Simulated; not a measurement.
Here is a calculation.

input.yaml

```yaml
crystal:
  lattice:
    - [7.67722, -1.70971, 0.0]
    - [7.67722, 1.70971, 0.0]
    - [-3.99941, 0.0, 12.58754]
  atoms:
    - { symbol: Hf, position: [0.05486, 0.05486, 0.93856] }
    - { symbol: Hf, position: [0.39372, 0.39372, 0.71691] }
    - { symbol: Pd, position: [0.8208, 0.8208, 0.49036] }
    - { symbol: Pd, position: [0.67714, 0.67714, 0.25693] }
    - { symbol: Se, position: [0.07768, 0.07768, 0.15435] }
    - { symbol: Se, position: [0.21009, 0.21009, 0.412] }
    - { symbol: Br, position: [0.41355, 0.41355, 0.9548] }
    - { symbol: Br, position: [0.75396, 0.75396, 0.71349] }
    - { symbol: O, position: [0.40299, 0.40299, 0.57873] }
    - { symbol: O, position: [0.61446, 0.61446, 0.92698] }
    - { symbol: O, position: [0.96906, 0.96906, 0.77831] }
hamiltonian:
  xc: pbe
  pseudopotentials: { kind: paw }
kpoints:
  mp_grid: { grid: [6, 6, 2] }
scf:
  occupations: { method: fermi_dirac, width: 0.05 }
output:
  forces: true
  stress: true
  eigenvalues: true
relax:
  f_tol: 0.01
  max_steps: 40
  cell: { stress_tol: 0.05, p_target: 5.0 }
```

Potentials or basis: built-in PAW.

Run with:

```console
$ dft run input.yaml --threads 8 --pin off --max-ram 20480MiB --backend cpu --events-out ev --progress --plain --runs-dir out
```

(1) Estimate the band gap on the k mesh.

(2) Predict the space group after relaxing (to 0.05 Å).

(3) Predict the relaxed cell.

(4) What does it give for the relaxed volume?

Answers

(1) 0.57 eV, indirect (least direct gap 0.65 eV).

(2) Cm (No. 8).

(3) a = 6.084 Å, b = 6.084 Å, c = 10.536 Å, α = 92.05°, β = 92.05°, γ = 32.21°.

(4) 18.88 Å³/atom.

Caveat: the volume moved by over 15 %; the plane-wave basis is chosen anew once the cell has moved, so the energies of steps on either side of that aren't comparable; spin-orbit coupling is left out, which moves the levels of the heavy elements.

Cost: the PBE cell relaxation behind this (11 atoms in its input) needed 5.1 min (wall time) on 8 threads of Intel Xeon Platinum 8259CL (Skylake/Cascade Lake), with a peak memory of 2.1 GiB. The host was shared, so the time is rough. The program was a development build.
